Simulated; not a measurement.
# Hf2SnTe6: properties of a relaxed candidate, part 3 of 4

Aim: for this structure of Hf2SnTe6, see whether it has a gap, which orbitals make up the states near it and how charge is shared, tighten the relaxation and test it by its phonons.

DFT PBE, scalar-relativistic, plane waves, PAW. Earlier steps stand in the parts before.

## Step 5: Relaxing to 0.001 eV/Å, on the response runs' mesh and smearing

Contents of input.yaml:

```yaml
crystal:
  lattice:
    - [7.0673309021, 2.89e-08, 0.0]
    - [-3.5336654761, 6.1204880837, 0.0]
    - [0.0, 0.0, 6.9377211]
  atoms:
    - { symbol: Hf, position: [0.6666666667, 0.3333333333, 0.0] }
    - { symbol: Hf, position: [0.3333333333, 0.6666666667, 0.0] }
    - { symbol: Sn, position: [0.0, 0.0, 0.0] }
    - { symbol: Te, position: [0.647434, 0.647434, 0.255566] }
    - { symbol: Te, position: [0.352566, 0.0, 0.255566] }
    - { symbol: Te, position: [0.0, 0.352566, 0.255566] }
    - { symbol: Te, position: [0.0, 0.647434, 0.744434] }
    - { symbol: Te, position: [0.647434, 0.0, 0.744434] }
    - { symbol: Te, position: [0.352566, 0.352566, 0.744434] }
basis:
  ecutwfc: 420
kpoints:
  mp_grid: { grid: [6, 6, 6] }
hamiltonian:
  xc: pbe
scf:
  occupations: { method: fermi_dirac, width: 0.15 }
output:
  forces: true
  stress: true
  eigenvalues: true
relax:
  adjacent_minimum: "off"
  f_tol: 0.001
  max_steps: 60
  cell: { stress_tol: 0.01 }
```

On the command line:

```bash
$ dft run input.yaml --threads 4 --pin off --max-ram 8192MiB --backend cpu --events-out ev --progress --plain --runs-dir out
```

Standard output:

```text
Warning: RAYON_NUM_THREADS=4 ignored (pool sized by the plan → 4); use --threads N
band count auto-derived: 100 (N_el = 162.0; filled up to band 81; 98 by the electrons, moments and atoms)
Engine: dft, x86_64-unknown-linux-gnu
Pseudopotentials: kind: paw
Pseudopotential: Hf, paw, valence charge 26, recommended cutoff 420 eV (normal), Hf.paw
Pseudopotential: Sn, paw, valence charge 14, recommended cutoff 420 eV (normal), Sn.paw
Pseudopotential: Te, paw, valence charge 16, recommended cutoff 420 eV (normal), Te.paw
Functional definition: PBE
  parameter kappa = 0.804
  parameter beta = 0.06672455060314922
  exchange = pbe_x(kappa = kappa, mu = beta*pi^2/3)
  correlation = pbe_c(beta = beta)
Crystal: 9 atoms, lattice volume = 300.095 Å³
Basis set: ecut = 420 eV, 5897 PW (Γ), exchange–correlation on 96×96×96 points (8 copies of the dense FFT grid, shifted against one another)
Bands: 100, of which v1, the nominal top of the filled ones, is band 81 counted from 1 (80 counted from 0)
Symmetry: 12 space group operations
Space group: P-31m (ITA 162), of the structure as read, at distance tolerance 6.7e-5 Å
k-points: 34 of 216
Non-local potential: Hf, projectors of the file, l = 0: 3, l = 1: 2, l = 2: 2, l = 3: 3
Non-local potential: Sn, projectors of the file, l = 0: 2, l = 1: 2, l = 2: 2, l = 3: 2
Non-local potential: Te, projectors of the file, l = 0: 2, l = 1: 2, l = 2: 2, l = 3: 2
PAW form: soft (Blöchl's): semilocal exchange-correlation on the pseudo side does not see the compensation charge
PAW one-centre angular grid: Hf, 590 points (default); XC on 64 Gauss nodes
PAW one-centre angular grid: Sn, 590 points (default); XC on 64 Gauss nodes
PAW one-centre angular grid: Te, 590 points (default); XC on 64 Gauss nodes
Initial density: superposition of atomic densities (neutral atoms: chi_scale 0, normalization atom), corrected by the library's trained network
Initial wavefunctions: pseudopotential atomic-orbital guess
Functional: x = pbe(κ = 0.804, μ = 0.2195149727645171), c = pbe(β = 0.06672455060314922)
SCF iter   1: F=—  HF=-79351.792399 eV  |F-HF|=—  |Δ(HF+E_count)|=         —  Δρ=1.62e-3  dr2=8.64e-3  ethr=1.77e-3  ⟨swp⟩=6.4  Hψ=12617  notcnv=0  defer=21
preconditioner: auto → LDOS  [metal: Δε(μ)=0.053 eV  Ē_g=11.035 eV  σ=0.150 eV  W_gap=0.09  n_scr=70 (ndim 8)  ℏωp=18.7 eV  f_vac=0.076  D(μ)=4.67/eV (n_scr^D=20)  β→1.0]
SCF iter   2: F=—  HF=-79351.794388 eV  |F-HF|=—  |Δ(HF+E_count)|=   1.99e-3  Δρ=6.24e-4  dr2=2.05e-3  ethr=5.34e-6  ⟨swp⟩=2.4  Hψ=6639  notcnv=0  defer=25
SCF iter   3: F=—  HF=-79351.794196 eV  |F-HF|=—  |Δ(HF+E_count)|=   1.92e-4  Δρ=3.83e-4  dr2=8.31e-4  ethr=1.26e-6  ⟨swp⟩=2.0  Hψ=6018  notcnv=0  defer=25
SCF iter   4: F=—  HF=-79351.794017 eV  |F-HF|=—  |Δ(HF+E_count)|=   1.79e-4  Δρ=1.27e-4  dr2=7.34e-5  ethr=5.13e-7  ⟨swp⟩=2.0  Hψ=5574  notcnv=0  defer=25
SCF iter   5: F=—  HF=-79351.794171 eV  |F-HF|=—  |Δ(HF+E_count)|=   1.54e-4  Δρ=2.95e-5  dr2=6.29e-6  ethr=4.53e-8  ⟨swp⟩=2.0  Hψ=6003  notcnv=0  defer=25
SCF iter   6: F=—  HF=-79351.794170 eV  |F-HF|=—  |Δ(HF+E_count)|=   1.43e-6  Δρ=6.44e-6  dr2=3.08e-7  ethr=3.88e-9  ⟨swp⟩=2.0  Hψ=5610  notcnv=0  defer=25
SCF iter   7: F=-79351.794169 eV  HF=-79351.794169 eV  |F-HF|=2.61e-8  |Δ(HF+E_count)|=   3.76e-8  Δρ=2.32e-6  dr2=1.56e-8  ethr=6.17e-11  ⟨swp⟩=11.5  Hψ=15089  notcnv=0
SCF 1 converged in 7 iterations: F = -79351.794169 eV  dr2 = 1.56e-8
relax step   1: F+E_penalty+E_count = -79351.79416945 eV  Δ(F+E_penalty+E_count) = +0.000e0 eV  max|allowed force component| = 2.909e-2 eV/Å  Δτ_max = 0.0000 Å  P = +0.148 GPa  Ω = 300.095 Å³  (7 SCF iters, dr2 threshold 1.00e-7 eV, accepted)
Crystal: 9 atoms, lattice volume = 304.011 Å³
Basis set: ecut = 420 eV, 5957 PW (Γ), exchange–correlation on 96×96×96 points (8 copies of the dense FFT grid, shifted against one another)
Initial density: handed on by an earlier stage of this run
Initial wavefunctions: those handed on with the density
iter 1 solved again at ethr=1.42e-5 eV; its pass at ethr=3.10e-3 eV (dr2=2.30e-2 eV) is discarded
SCF iter   1: F=—  HF=-79351.798406 eV  |F-HF|=—  |Δ(HF+E_count)|=         —  Δρ=1.38e-3  dr2=2.22e-2  ethr=1.42e-5  ⟨swp⟩=1.9  Hψ=14589  notcnv=0
preconditioner: auto → LDOS  [metal: Δε(μ)=0.040 eV  Ē_g=11.011 eV  σ=0.150 eV  W_gap=0.07  n_scr=70 (ndim 8)  ℏωp=18.6 eV  f_vac=0.087  D(μ)=4.86/eV (n_scr^D=20)  β→1.0]
SCF iter   2: F=—  HF=-79351.799583 eV  |F-HF|=—  |Δ(HF+E_count)|=   1.18e-3  Δρ=1.61e-3  dr2=2.80e-2  ethr=1.37e-5  ⟨swp⟩=2.0  Hψ=6144  notcnv=0
SCF iter   3: F=—  HF=-79351.794542 eV  |F-HF|=—  |Δ(HF+E_count)|=   5.04e-3  Δρ=2.27e-4  dr2=3.93e-4  ethr=1.37e-5  ⟨swp⟩=3.0  Hψ=6526  notcnv=0
SCF iter   4: F=—  HF=-79351.794520 eV  |F-HF|=—  |Δ(HF+E_count)|=   2.11e-5  Δρ=5.63e-5  dr2=8.76e-6  ethr=2.42e-7  ⟨swp⟩=3.0  Hψ=5905  notcnv=0
SCF iter   5: F=—  HF=-79351.794625 eV  |F-HF|=—  |Δ(HF+E_count)|=   1.05e-4  Δρ=1.70e-5  dr2=7.47e-7  ethr=5.41e-9  ⟨swp⟩=2.0  Hψ=6196  notcnv=0
SCF iter   6: F=-79351.794625 eV  HF=-79351.794625 eV  |F-HF|=4.27e-8  |Δ(HF+E_count)|=   4.88e-7  Δρ=5.12e-6  dr2=4.03e-8  ethr=9.11e-11  ⟨swp⟩=7.9  Hψ=16216  notcnv=0
SCF 2 converged in 6 iterations: F = -79351.794625 eV  dr2 = 4.03e-8
relax step   2: F+E_penalty+E_count = -79351.79462477 eV  Δ(F+E_penalty+E_count) = -4.553e-4 eV  max|allowed force component| = 4.207e-2 eV/Å  Δτ_max = 0.0193 Å  P = +0.004 GPa  Ω = 304.011 Å³  energy of the carried Pulay correction = -6.529e-4 eV  (6 SCF iters, dr2 threshold 1.48e-7 eV, accepted)
Crystal: 9 atoms, lattice volume = 302.045 Å³
iter 1 solved again at ethr=3.33e-6 eV; its pass at ethr=3.10e-3 eV (dr2=5.39e-3 eV) is discarded
SCF iter   1: F=—  HF=-79351.797826 eV  |F-HF|=—  |Δ(HF+E_count)|=         —  Δρ=8.02e-4  dr2=5.97e-3  ethr=3.33e-6  ⟨swp⟩=2.0  Hψ=14409  notcnv=0
preconditioner: auto → LDOS  [metal: Δε(μ)=0.035 eV  Ē_g=11.026 eV  σ=0.150 eV  W_gap=0.06  n_scr=70 (ndim 8)  ℏωp=18.6 eV  f_vac=0.078  D(μ)=4.84/eV (n_scr^D=20)  β→1.0]
SCF iter   2: F=—  HF=-79351.798266 eV  |F-HF|=—  |Δ(HF+E_count)|=   4.40e-4  Δρ=9.22e-4  dr2=8.20e-3  ethr=3.33e-6  ⟨swp⟩=2.1  Hψ=6161  notcnv=0
SCF iter   3: F=—  HF=-79351.796698 eV  |F-HF|=—  |Δ(HF+E_count)|=   1.57e-3  Δρ=1.33e-4  dr2=1.30e-4  ethr=3.33e-6  ⟨swp⟩=2.0  Hψ=5696  notcnv=0
SCF iter   4: F=—  HF=-79351.796678 eV  |F-HF|=—  |Δ(HF+E_count)|=   1.92e-5  Δρ=2.38e-5  dr2=1.29e-6  ethr=8.03e-8  ⟨swp⟩=2.9  Hψ=6412  notcnv=0
SCF iter   5: F=—  HF=-79351.796827 eV  |F-HF|=—  |Δ(HF+E_count)|=   1.48e-4  Δρ=7.96e-6  dr2=1.99e-7  ethr=6.83e-11  ⟨swp⟩=8.1  Hψ=17124  notcnv=0
SCF iter   6: F=-79351.796827 eV  HF=-79351.796827 eV  |F-HF|=8.47e-9  |Δ(HF+E_count)|=   1.39e-7  Δρ=2.45e-6  dr2=1.11e-8  ethr=6.83e-11  ⟨swp⟩=5.0  Hψ=11051  notcnv=0
SCF 3 converged in 6 iterations: F = -79351.796827 eV  dr2 = 1.11e-8
relax step   3: F+E_penalty+E_count = -79351.79682653 eV  Δ(F+E_penalty+E_count) = -2.202e-3 eV  max|allowed force component| = 3.200e-3 eV/Å  Δτ_max = 0.0131 Å  P = -0.030 GPa  Ω = 302.045 Å³  energy of the carried Pulay correction = -3.262e-4 eV  (6 SCF iters, dr2 threshold 1.11e-7 eV, accepted)
[... 10 lines left out ...]
relax step   4: F+E_penalty+E_count = -79351.79713930 eV  Δ(F+E_penalty+E_count) = -3.128e-4 eV  max|allowed force component| = 2.514e-3 eV/Å  Δτ_max = 0.0042 Å  P = -0.018 GPa  Ω = 301.363 Å³  energy of the carried Pulay correction = -2.124e-4 eV  (6 SCF iters, dr2 threshold 8.21e-9 eV, accepted)
[... 11 lines left out ...]
relax step   5: F+E_penalty+E_count = -79351.79749963 eV  Δ(F+E_penalty+E_count) = -3.603e-4 eV  max|allowed force component| = 1.131e-3 eV/Å  Δτ_max = 0.0055 Å  P = +0.003 GPa  Ω = 300.416 Å³  energy of the carried Pulay correction = -5.390e-5 eV  (6 SCF iters, dr2 threshold 6.44e-9 eV, accepted)
[... 11 lines left out ...]
relax step   6: F+E_penalty+E_count = -79351.79754571 eV  Δ(F+E_penalty+E_count) = -4.608e-5 eV  max|allowed force component| = 2.098e-4 eV/Å  Δτ_max = 0.0016 Å  P = -0.001 GPa  Ω = 300.207 Å³  energy of the carried Pulay correction = -1.878e-5 eV  (7 SCF iters, dr2 threshold 7.99e-11 eV, accepted)
Initial wavefunctions: pseudopotential atomic-orbital guess (no wavefunctions were taken with the density)
iter 1 solved again at ethr=2.92e-7 eV; its pass at ethr=3.10e-3 eV (dr2=4.72e-4 eV) is discarded
SCF iter   1: F=—  HF=-79351.797052 eV  |F-HF|=—  |Δ(HF+E_count)|=         —  Δρ=7.35e-5  dr2=3.61e-7  ethr=2.92e-7  ⟨swp⟩=3.9  Hψ=21646  notcnv=0
eigensolver tolerance schedule: the retry pair's looser diagonalisation over-reported the residual by 1307.86 of it (diagonalisation noise at 0.14 of the residual, at the tolerance the schedule requests for it); recorded, not acted on — ethr = c·dr2/N_el stays at c = 1.0e-1
preconditioner: auto → LDOS  [metal: Δε(μ)=0.011 eV  Ē_g=11.026 eV  σ=0.150 eV  W_gap=0.02  n_scr=70 (ndim 8)  ℏωp=18.7 eV  f_vac=0.072  D(μ)=4.86/eV (n_scr^D=20)  β→1.0]
SCF iter   2: F=—  HF=-79351.797575 eV  |F-HF|=—  |Δ(HF+E_count)|=   5.23e-4  Δρ=1.17e-6  dr2=1.10e-8  ethr=2.23e-10  ⟨swp⟩=2.9  Hψ=6556  notcnv=0
SCF iter   3: F=—  HF=-79351.797575 eV  |F-HF|=—  |Δ(HF+E_count)|=   5.73e-9  Δρ=9.30e-7  dr2=5.67e-9  ethr=6.81e-12  ⟨swp⟩=2.1  Hψ=6232  notcnv=0
SCF iter   4: F=—  HF=-79351.797575 eV  |F-HF|=—  |Δ(HF+E_count)|=   2.14e-9  Δρ=2.59e-7  dr2=5.97e-10  ethr=3.50e-12  ⟨swp⟩=2.0  Hψ=6165  notcnv=0
SCF iter   5: F=—  HF=-79351.797575 eV  |F-HF|=—  |Δ(HF+E_count)|=  2.47e-10  Δρ=1.14e-7  dr2=6.26e-11  ethr=1.00e-12  ⟨swp⟩=2.0  Hψ=4562  notcnv=0
SCF iter   6: F=—  HF=-79351.797575 eV  |F-HF|=—  |Δ(HF+E_count)|=  2.91e-11  Δρ=4.22e-8  dr2=6.06e-12  ethr=1.00e-12  ⟨swp⟩=1.0  Hψ=3400  notcnv=0
SCF iter   7: F=-79351.797575 eV  HF=-79351.797575 eV  |F-HF|=0.00e0  |Δ(HF+E_count)|=  2.91e-11  Δρ=8.59e-9  dr2=2.37e-13  ethr=1.00e-12  ⟨swp⟩=7.1  Hψ=14899  notcnv=0
SCF 7 converged in 7 iterations: F = -79351.797575 eV  dr2 = 2.37e-13
relax step   7: F+E_penalty+E_count = -79351.79757505 eV  Δ(F+E_penalty+E_count) = -2.934e-5 eV  max|allowed force component| = 2.317e-4 eV/Å  Δτ_max = 0.0000 Å  P = -0.001 GPa  Ω = 300.207 Å³  stress off target by 2.87e-3 GPa  SCF on the basis re-selected at this cell (its energy is not comparable with the rows above)  (7 SCF iters)
basis re-selected at this cell: Δ(F+E_penalty+E_count) = -2.934e-5 eV, ΔP = -0.000 GPa vs the last step (what re-selecting the basis moved, of the pressure what is left beyond the Pulay correction that the steps carried, after the strain that the cell walked since its last selection, with what the two solves' SCF thresholds leave and, on support functions, any second-order correction that the steps lacked; it is no measure of the basis error at this ecutwfc). This SCF's stress stands 2.87e-3 GPa from its target on what of the cell is left free (relax.cell.stress_tol is 1.00e-2 GPa) and its largest allowed force component is 2.32e-4 eV/Å (relax.f_tol is 1.00e-3 eV/Å): within both
SCF converged after 7 iterations
Free energy (F): -79351.797575 eV
Harris-Foulkes:  -79351.797575 eV  (|F-HF|=0.00e0)
Internal energy: -79351.441201 eV  (E = F + TS)
E sigma→0 (E₀):  -79351.619388 eV
Entropy (-TS):   -0.356374 eV (-39.597 meV/atom)
Fermi energy:    8.939331 eV
--- Per-component energies (eV) ---
  E_band       = -2117.652345
  E_kinetic    = 2106.459167
  E_local      = -25198.831456  (includes V_loc(G=0)·N_el)
  E_nonlocal   = -4381.973887
  E_hartree    = 13194.303444
  E_xc         = -1724.389948
  E_vxc        = -1247.812552  (∫ρ·V_xc dr)
  E_paw        = -45963.473810  (= ΣΔE_a)
  E_vpaw       = 215.900620  (= ΣTr[D̂ρ^β])
  E_aug_tail   = -0.001198  (compensation charges beyond the density's cutoff)
  E_ewald      = -17383.533513
  E_smearing   = -0.356374  (= −TS)
  E_closure    = 0.000000  (closes the sum)
  Σ components = -79351.797575   (vs F -79351.797575, Δ=0.00e0)
--- Forces (eV/Å), atoms counted from 1 ---
  atom   1  Hf     0.00000000    -0.00000000     0.00000000
  atom   2  Hf    -0.00000000     0.00000000    -0.00000000
  atom   3  Sn     0.00000000     0.00000000     0.00000000
  atom   4  Te    -0.00001859    -0.00003220    -0.00023171
  atom   5  Te     0.00003718     0.00000000    -0.00023171
  atom   6  Te    -0.00001859     0.00003220    -0.00023171
  atom   7  Te     0.00001859    -0.00003220     0.00023171
  atom   8  Te    -0.00003718    -0.00000000     0.00023171
  atom   9  Te     0.00001859     0.00003220     0.00023171
  max |Σ_I F_I| component: 2.87e-18 eV/Å
--- Stress (GPa, compression-positive) ---
       -0.000538      -0.000000      -0.000000
       -0.000000      -0.000538      -0.000000
       -0.000000      -0.000000      -0.002869
  P = ⅓ Tr σ = -0.0013 GPa (-0.013 kbar)
--- Band table (eV; the first three rows and the last of 34) ---
  k-point 0: bands = ["-53.6354", "-53.6348", "-27.2137", "-27.2137", "-27.2125", "-27.2125", "-27.2124", "-27.2121", "-27.1946", "-27.1946", "-27.1945", "-27.1944", "-27.1944", "-27.1942", "-27.1791", "-27.1784", "-27.1784", "-27.1778", "-27.1778", "-27.1775", "-27.1466", "-27.1456", "-27.1456", "-27.1439", "-27.1439", "-27.1437", "-27.1290", "-27.1279", "-27.1279", "-27.1275", "-27.1262", "-27.1262", "-22.2837", "-22.2837", "-22.2591", "-22.2591", "-22.2311", "-22.2183", "-12.3739", "-12.3739", "-12.3494", "-12.3494", "-12.3324", "-3.6262", "-3.6215", "-3.6181", "-3.6122", "-3.5995", "-3.5957", "-3.5957", "-3.5957", "-3.5957", "-3.5944", "-3.5944", "-3.5908", "-3.5908", "-3.5878", "-2.7929", "-1.4270", "-1.2232", "-1.2232", "-1.1605", "-1.1605", "2.1619", "4.7022", "4.8045", "5.4178", "5.4178", "6.2534", "6.2534", "6.5626", "6.7827", "6.7827", "6.8028", "6.8638", "6.8638", "7.9412", "7.9412", "8.6220", "9.2236", "9.2945", "9.2945", "10.6037", "10.7641", "10.8235", "10.8235", "11.2334", "11.2334", "12.2566", "12.3002", "12.3002", "13.0435", "13.0516", "13.0516", "13.2781", "13.7387", "13.7387", "15.4800", "15.7447", "15.7447"]
  k-point 1: bands = ["-53.6354", "-53.6348", "-27.2136", "-27.2136", "-27.2128", "-27.2126", "-27.2126", "-27.2117", "-27.1946", "-27.1946", "-27.1945", "-27.1944", "-27.1944", "-27.1942", "-27.1790", "-27.1787", "-27.1787", "-27.1776", "-27.1776", "-27.1775", "-27.1470", "-27.1457", "-27.1457", "-27.1438", "-27.1438", "-27.1433", "-27.1289", "-27.1279", "-27.1279", "-27.1276", "-27.1262", "-27.1262", "-22.2837", "-22.2837", "-22.2591", "-22.2591", "-22.2312", "-22.2183", "-12.3739", "-12.3739", "-12.3494", "-12.3494", "-12.3324", "-3.6263", "-3.6215", "-3.6180", "-3.6122", "-3.5997", "-3.5957", "-3.5957", "-3.5957", "-3.5957", "-3.5943", "-3.5943", "-3.5908", "-3.5908", "-3.5878", "-2.7457", "-1.5202", "-1.2474", "-1.2474", "-1.1332", "-1.1332", "2.2204", "4.7602", "4.9749", "5.3226", "5.3226", "6.0914", "6.0914", "6.4393", "6.6653", "6.8834", "6.8834", "7.0597", "7.0597", "8.0683", "8.0683", "8.6086", "8.8160", "9.2502", "9.2502", "10.6444", "10.7795", "10.7795", "11.0738", "11.2184", "11.2184", "12.2280", "12.2280", "12.2701", "13.1750", "13.1750", "13.3218", "13.6457", "13.6538", "13.6538", "15.3751", "15.4988", "15.4988"]
  k-point 2: bands = ["-53.6354", "-53.6348", "-27.2135", "-27.2135", "-27.2131", "-27.2127", "-27.2127", "-27.2114", "-27.1947", "-27.1947", "-27.1946", "-27.1943", "-27.1943", "-27.1942", "-27.1790", "-27.1790", "-27.1789", "-27.1776", "-27.1773", "-27.1773", "-27.1476", "-27.1458", "-27.1458", "-27.1436", "-27.1436", "-27.1427", "-27.1288", "-27.1279", "-27.1279", "-27.1277", "-27.1261", "-27.1261", "-22.2837", "-22.2837", "-22.2591", "-22.2591", "-22.2312", "-22.2183", "-12.3739", "-12.3739", "-12.3494", "-12.3494", "-12.3324", "-3.6264", "-3.6215", "-3.6180", "-3.6122", "-3.6000", "-3.5957", "-3.5957", "-3.5957", "-3.5957", "-3.5942", "-3.5942", "-3.5908", "-3.5908", "-3.5878", "-2.6282", "-1.7240", "-1.2758", "-1.2758", "-1.0987", "-1.0987", "2.3300", "4.8997", "5.1620", "5.1620", "5.4437", "5.8998", "5.8998", "6.2199", "6.3801", "7.0847", "7.0847", "7.2512", "7.2512", "7.6920", "8.4135", "8.4135", "9.0077", "9.1617", "9.1617", "10.7034", "10.7034", "10.7092", "11.1182", "11.1182", "11.5326", "12.0098", "12.0098", "12.2552", "13.4353", "13.4353", "13.7241", "13.7241", "14.0954", "14.3987", "14.8504", "14.8504", "15.0901"]
  k-point 33: bands = ["-53.6351", "-53.6351", "-27.2143", "-27.2126", "-27.2126", "-27.2125", "-27.2125", "-27.2125", "-27.1948", "-27.1948", "-27.1946", "-27.1946", "-27.1943", "-27.1938", "-27.1792", "-27.1785", "-27.1785", "-27.1775", "-27.1775", "-27.1775", "-27.1465", "-27.1458", "-27.1458", "-27.1442", "-27.1442", "-27.1427", "-27.1284", "-27.1284", "-27.1279", "-27.1267", "-27.1267", "-27.1264", "-22.2870", "-22.2715", "-22.2715", "-22.2557", "-22.2247", "-22.2247", "-12.3739", "-12.3739", "-12.3494", "-12.3494", "-12.3324", "-3.6238", "-3.6238", "-3.6150", "-3.6150", "-3.6013", "-3.5980", "-3.5980", "-3.5953", "-3.5940", "-3.5940", "-3.5939", "-3.5904", "-3.5904", "-3.5871", "-1.9070", "-1.9070", "-1.8673", "-1.2631", "-1.2156", "-1.2156", "2.3975", "5.1195", "5.1195", "5.7356", "5.7765", "5.7765", "5.9829", "5.9829", "6.6037", "7.0078", "7.5284", "7.5284", "7.7011", "8.1256", "8.1256", "8.1896", "8.2317", "8.5358", "8.5358", "10.1207", "10.1207", "11.0104", "11.1689", "11.4250", "11.4250", "11.9502", "12.5666", "12.5666", "13.0549", "13.0549", "13.3311", "13.6496", "13.6951", "13.6951", "15.0743", "15.0743", "15.4056"]
--- Relaxed structure (6 steps of the walk, 6 accepted, 1 SCFs on fresh bases) ---
  F+E_penalty+E_count = -79351.79757505 eV   max|allowed force component| = 2.317e-4 eV/Å   (the final SCF, on the basis selected at the relaxed cell)
  cell:  # Å, volume = 300.2066 Å³
    - [7.103847002445933, 2.9062012165379622e-8, -6.169999466561916e-19]
    - [-3.5519235263914077, 6.1521119541851075, -6.169999379122482e-19]
    - [-6.056846039314262e-19, -1.0490765073714707e-18, 6.869141547369084]
  atoms:
    - { symbol: Hf, position: [0.6666666666666666, 0.3333333333333332, 7.222237291452134e-35] }
    - { symbol: Hf, position: [0.33333333333333337, 0.6666666666666666, 0.0] }
    - { symbol: Sn, position: [2.3590679616057124e-20, -2.9523848472824365e-20, 8.156630584998156e-56] }
    - { symbol: Te, position: [0.6460516470981164, 0.6460516470981162, 0.2567259810771648] }
    - { symbol: Te, position: [0.3539483529018834, 4.4355466609279545e-20, 0.2567259810771648] }
    - { symbol: Te, position: [2.7799353296787123e-17, 0.35394835290188353, 0.2567259810771648] }
    - { symbol: Te, position: [-5.538440592532088e-17, 0.6460516470981164, 0.7432740189228351] }
    - { symbol: Te, position: [0.6460516470981162, -1.0340322444394905e-19, 0.7432740189228351] }
    - { symbol: Te, position: [0.3539483529018835, 0.35394835290188353, 0.7432740189228351] }
```

Run time: 54 s. Hardware: 4 threads of Intel Xeon 6975P-C (Granite Rapids), shared host; peak memory 1.4 GiB.

The steps of the relaxation:

```csv
step,E - E(step 1) (eV/cell),largest force component (eV/Å),pressure (GPa),volume (Å³)
1,0.0000,0.0291,0.15,300.09
2,-0.0005,0.0421,0.00,304.01
3,-0.0027,0.0032,-0.03,302.05
4,-0.0030,0.0025,-0.02,301.36
5,-0.0033,0.0011,0.00,300.42
6,-0.0034,0.0002,0.00,300.21
7,-0.0034,0.0002,0.00,300.21
```

Step 1 is the start. Step 7 repeats the geometry before it on a plane-wave basis chosen anew for that cell, so its energy need not be comparable with the rows above.

|  | before | after | change |
| --- | --- | --- | --- |
| a (Å) | 7.067 | 7.104 | +0.5 % |
| b (Å) | 7.067 | 7.104 | +0.5 % |
| c (Å) | 6.938 | 6.869 | -1.0 % |
| volume (Å³/atom) | 33.34 | 33.36 | 0.0 % |
| shortest distance (Å) | 2.897 | 2.897 | 0.0 % |
| space group (0.01 Å) | P-31m | P-31m | same |

Forces and stress were held to the start's 12 operations: a distortion of lower symmetry was not tested.

[end of part 3 of 4]
